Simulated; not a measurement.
# ZnSe: the cost of one run

Program: an electronic-structure code. Level of theory: DFT PBE, scalar-relativistic, plane waves, PAW. These are calculated values, not measurements.

9 further runs of the same task are left out: 1 that didn't finish, 8 set aside as unsound or not needed.

**1. The starting structure**

The structure is cubic, space group F-43m (No. 216). The conventional cell has a = 5.732 Å, b = 5.732 Å, c = 5.732 Å, α = 90.00°, β = 90.00°, γ = 90.00°. Zn (site symmetry -43m) is surrounded by 4 Se at 2.48 Å. Around Se (site symmetry -43m) lie 4 Zn at 2.48 Å.

Coordinates:

```xyz
2
Lattice="0.0000 2.8658 2.8658 2.8658 0.0000 2.8658 2.8658 2.8658 0.0000" Properties=species:S:1:pos:R:3 pbc="T T T"
Zn    0.0000    0.0000    0.0000
Se    4.2987    4.2987    4.2987
```

This cell was relaxed beforehand with the same method: volume 23.54 Å³/atom, gap on the mesh 1.15 eV.

**3. Setting up the map**

Gamma surface: rigid slide across a plane, one fault a cell; the plane is (0 −1 0) of the conventional cell, and the faces at the cut hold Zn and Se.

The axes are (1) slide along a1: 6 values from 0.000 to 0.833, periodic; (2) slide along a2: 6 values from 0.000 to 0.833, periodic.

Nothing else is relaxed (rigid halves, spacing across the cut fixed). Energies count from the perfect crystal. Points are written as (first, second).

The two vectors of the plane (Å): (-2.866, -2.866, 0.000); (2.866, -2.866, 0.000).

(The set-up runs are not shown.)

**4. Point (2/6, 0/6) of the map's two axes**

Contents of input.yaml:

```yaml
crystal:
  lattice:
    - [-2.8658331102, -2.8658331102, 0.0]
    - [2.8658331102, -2.8658331102, 0.0]
    - [-0.9552777034, -0.9552777034, 11.4633324407]
  atoms:
    - { symbol: Zn, position: [0.4375, 0.5, 0.1875] }
    - { symbol: Zn, position: [-0.1458333333, 0.0, 0.4375] }
    - { symbol: Zn, position: [0.2708333333, 0.5, 0.6875] }
    - { symbol: Zn, position: [-0.3125, 0.0, 0.9375] }
    - { symbol: Se, position: [0.3958333333, 0.0, 0.3125] }
    - { symbol: Se, position: [-0.1875, 0.5, 0.5625] }
    - { symbol: Se, position: [0.2291666667, 0.0, 0.8125] }
    - { symbol: Se, position: [-0.0208333333, 0.5, 0.0625] }
basis:
  ecutwfc: 520.0
kpoints:
  mp_grid: { grid: [7, 7, 3] }
hamiltonian:
  xc: pbe
  pseudopotentials: { kind: paw, paw: { folder: soft_1 } }
scf:
  occupations: { method: gaussian, width: 0.05 }
output:
  forces: true
  stress: true
  eigenvalues: true
```

Run with:

```
dft run input.yaml --threads 2 --pin off --max-ram 4096MiB --backend cpu --events-out ev --progress --plain --runs-dir out
```

**Question.** How long does this run take on 2 threads of Intel Xeon at 2.70GHz, shared host, and how much memory does it need?

About 55 s, with a peak of 0.89 GiB.
